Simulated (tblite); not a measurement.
# CH4BBr (SMILES BCBr): GFN1-xTB

What is the energy difference between two shapes of CH4BBr at GFN1-xTB? Input form: a Python script.

The calculation is run with tblite 0.8.0.

21 further runs of the same task are left out: 21 set aside as unsound or not needed.

**1. The molecule**

The species is CH4BBr (7 atoms), meant as a singlet with charge 0. SMILES: `BCBr`. Geometry: optimised at GFN1-xTB.

Bond lengths: B1–C2 1.546 Å, C2–Br3 1.996 Å, B1–H4 1.183 Å, B1–H5 1.183 Å, C2–H6 1.084 Å, C2–H7 1.084 Å. Angles: B1–C2–Br3 81.0°, B1–C2–H6 120.7°, B1–C2–H7 120.7°, Br3–C2–H6 108.2°, Br3–C2–H7 108.2°, C2–B1–H4 119.9°, C2–B1–H5 119.9°, H6–C2–H7 111.6°, H4–B1–H5 120.1°.

**2. The harmonic vibrations at GFN1-xTB**

start.xyz

```xyz
7

B     -0.187290    -0.811103    -0.181324
C      0.448878     0.513542     0.299920
Br    -1.198779     1.248728    -0.554052
H      0.095840    -1.250175    -1.242858
H     -0.902989    -1.418037     0.539220
H      1.308835     0.931889    -0.209835
H      0.435505     0.785156     1.348938
```

script.py

```python
import json
import numpy as np
from tblite.interface import Calculator
from tblite.interface import symbols_to_numbers
from ase.data import atomic_masses

symbols = list(map(str, np.loadtxt("start.xyz", skiprows=2, usecols=0, dtype=str, ndmin=1)))
numbers = np.array(symbols_to_numbers(symbols))
positions = np.loadtxt("start.xyz", skiprows=2, usecols=(1, 2, 3), ndmin=2) / 0.529177210903

tb = Calculator("GFN1-xTB", numbers, positions, charge=0, uhf=0)
tb.set("verbosity", 0)
tb.set("accuracy", 0.01)
sp = tb.singlepoint()
h = 0.005  # bohr
n = positions.size
H, D = np.zeros((n, n)), np.zeros((n, 3))
for a in range(n):
    g, d = [], []
    for sign in (1, -1):
        x = positions.ravel().copy()
        x[a] += sign * h
        tb.update(x.reshape(-1, 3))
        y = tb.singlepoint()
        g.append(y.get('gradient').ravel())
        d.append(y.get('dipole'))
    H[a], D[a] = (g[0] - g[1]) / (2 * h), (d[0] - d[1]) / (2 * h)
mass = np.repeat(atomic_masses[numbers], 3)
H = (H + H.T) / 2 / np.sqrt(np.outer(mass, mass))
# project out translations and rotations
com = positions - atomic_masses[numbers] @ positions / atomic_masses[numbers].sum()
T = [np.tile(v, len(numbers)) for v in np.eye(3)] + [np.cross(com, v).ravel() for v in np.eye(3)]
U, sv, _ = np.linalg.svd((np.array(T) * np.sqrt(mass)).T)
Q = U[:, (sv > 1e-3 * sv.max()).sum():]
w, V = np.linalg.eigh(Q.T @ H @ Q)
freq = np.sign(w) * np.sqrt(np.abs(w)) * 5140.487
inten = (((Q @ V).T / np.sqrt(mass)) @ D) ** 2
inten = inten.sum(axis=1) * 974.88
print(f"E = {sp.get('energy'):.8f} Eh, max gradient {np.abs(sp.get('gradient')).max():.2e} Eh/bohr")
print("mode   frequency/cm^-1   IR/(km/mol)")
for i, (v, s) in enumerate(zip(freq, inten), 1):
    print(f"{i:4d} {v:14.2f} {s:14.3f}")
zpe = freq[freq > 0].sum() / 2 / 219474.63
print(f"imaginary modes: {(freq < -10).sum()}, zero-point energy {zpe:.6f} Eh = {zpe * 2625.4996:.4f} kJ/mol")
out = {k: np.asarray(sp.get(k)).tolist() for k in ("energy", "gradient", "charges", "dipole", "orbital-energies", "orbital-occupations")}
out.update(symbols=symbols, positions=(positions * 0.529177210903).tolist(), frequencies=freq.tolist(), intensities=inten.tolist(), zpe=zpe)
json.dump(out, open("results.json", "w"))
```

Launch:

```bash
python script.py
```

What it wrote:

```text
E = -9.51296881 Eh, max gradient 1.72e-05 Eh/bohr
mode   frequency/cm^-1   IR/(km/mol)
   1         256.41         18.887
   2         583.32          0.520
   3         597.80          4.161
   4         677.28          0.648
   5         880.45         96.129
   6         938.29         11.319
   7        1022.69         25.632
   8        1026.67          1.433
   9        1080.27          6.721
  10        1226.71         62.707
  11        1422.66          9.220
  12        2556.25         83.821
  13        2590.92        161.304
  14        3086.27         12.755
  15        3122.88         12.782
imaginary modes: 0, zero-point energy 0.047998 Eh = 126.0199 kJ/mol
```

Wall time 0.39 s (1 thread of Intel Xeon at 2.70GHz, shared host).

**3. The distorted shape: energy and gradient at GFN1-xTB**

xtb_job.py

```python
import json
import numpy as np
from tblite.interface import Calculator

symbols = ["B", "C", "Br", "H", "H", "H", "H"]
numbers = np.array([5, 6, 35, 1, 1, 1, 1])
positions = np.array([  # bohr
    [-0.890516, -0.835227, 1.194466],
    [0.421502, 1.625008, 2.160720],
    [-2.677158, 2.881675, 0.543682],
    [0.157641, -2.335418, -2.345301],
    [-2.184582, -1.983141, 2.573078],
    [2.014389, 2.462081, 1.182598],
    [0.363581, 2.185614, 4.130344],
])

xtb = Calculator("GFN1-xTB", numbers, positions, charge=0, uhf=0)
xtb.set("accuracy", 0.1)
xtb.add("spin-polarization", 1.0)
res = xtb.singlepoint()

print(f"Energy: {res.get('energy') * 627.5095:.8f} kcal/mol")
eps = np.atleast_2d(res.get("orbital-energies")) * 27.211386
occ = np.atleast_2d(res.get("orbital-occupations"))
filled = occ.sum(axis=0) if eps.shape[0] == 1 else occ[0]
homo = np.nonzero(filled > 0.5)[0].max()
print("  MO   occupation   energy/eV")
for i in range(max(0, homo - 4), min(eps.shape[1], homo + 5)):
    print(f"{i + 1:4d} {filled[i]:10.4f} {eps[0, i]:12.4f}")
mu = res.get("dipole") * 2.541746
print(f"Dipole moment: {np.linalg.norm(mu):.4f} D, components " + " ".join(f"{c:.4f}" for c in mu))
q = res.get("charges")
g = res.get("gradient")
print("atom     charge      dE/dx        dE/dy        dE/dz   (Eh/bohr)")
for i, s in enumerate(symbols):
    print(f"{s:<2}{i + 1:<3} {q[i]:9.4f} {g[i, 0]:12.7f} {g[i, 1]:12.7f} {g[i, 2]:12.7f}")
print(f"gradient norm {np.linalg.norm(g):.6f} Eh/bohr")
out = {k: np.asarray(res.get(k)).tolist() for k in ("energy", "gradient", "charges", "dipole", "orbital-energies", "orbital-occupations")}
out.update(symbols=symbols, positions=(positions * 0.529177210903).tolist())
json.dump(out, open("results.json", "w"))
```

Launch:

```bash
python xtb_job.py
```

What it wrote:

```text
------------------------------------------------------------
  cycle        total energy    energy error   density error
------------------------------------------------------------
      1     -9.362910316782  -9.4353140E+00   3.2385705E-01
      2     -9.393566985281  -3.0656668E-02   2.2476541E-01
      3     -9.392147899298   1.4190860E-03   1.0810610E-01
      4     -9.407516099734  -1.5368200E-02   1.0717878E-02
      5     -9.407852430472  -3.3633074E-04   2.6364381E-03
      6     -9.407869871077  -1.7440605E-05   6.8355907E-04
      7     -9.407870257942  -3.8686422E-07   1.8618512E-04
      8     -9.407870334449  -7.6507048E-08   7.8211545E-05
      9     -9.407870352758  -1.8309551E-08   7.0589594E-06
     10     -9.407870352748   9.9138475E-12   3.5831135E-06
     11     -9.407870352781  -3.2686742E-11   7.9057665E-08
------------------------------------------------------------

 total:                                   0.005 sec
Energy: -5903.52802114 kcal/mol
  MO   occupation   energy/eV
   5     1.0000     -14.2244
   6     1.0000     -13.1625
   7     1.0000     -12.8612
   8     1.0000     -12.6619
   9     1.0000     -10.8028
  10     0.0000      -7.6265
  11     0.0000      -7.2704
  12     0.0000      -6.4245
  13     0.0000      -3.6643
Dipole moment: 2.7431 D, components 0.4450 1.9999 1.8240
atom     charge      dE/dx        dE/dy        dE/dz   (Eh/bohr)
B 1      0.1514   -0.0228339    0.0098215    0.0384157
C 2     -0.0188   -0.0061862    0.0073770    0.0059700
Br3      0.0062    0.0132539   -0.0069959    0.0083327
H 4     -0.1579    0.0161514   -0.0235182   -0.0550010
H 5     -0.0661    0.0023050    0.0072849    0.0042666
H 6      0.0415   -0.0007976    0.0019125   -0.0008664
H 7      0.0437   -0.0018926    0.0041183   -0.0011176
gradient norm 0.080365 Eh/bohr
```

Run time: 0.21 s. Hardware: 1 thread of Intel Xeon at 2.70GHz, shared host.

**4. What came out**

At GFN1-xTB:

```
                                 quantity         value
                first shape: total energy   -9.51297 Eh
               first shape: dipole moment        1.59 D
                 first shape: HOMO energy     -12.15 eV
                 first shape: LUMO energy      -7.34 eV
               first shape: HOMO–LUMO gap       4.81 eV
    first shape: largest force on an atom    0.001 eV/Å
  first shape: lowest harmonic wavenumber      256 cm⁻¹
 first shape: highest harmonic wavenumber     3123 cm⁻¹
           first shape: zero-point energy  126.0 kJ/mol
            distorted shape: total energy   -9.40787 Eh
           distorted shape: dipole moment        2.74 D
             distorted shape: HOMO energy     -10.80 eV
             distorted shape: LUMO energy      -7.63 eV
           distorted shape: HOMO–LUMO gap       3.18 eV
distorted shape: largest force on an atom    3.186 eV/Å
   energy change with the atoms displaced      2.860 eV
```

With the atoms displaced the energy rises by 2.86 eV (276 kJ/mol). All 15 modes (first shape) are real, so the shape is a minimum at this level. Mulliken charges (first shape) run from -0.09 on H4 to +0.15 on B1. Mulliken charges (distorted shape) run from -0.16 on H4 to +0.15 on B1.
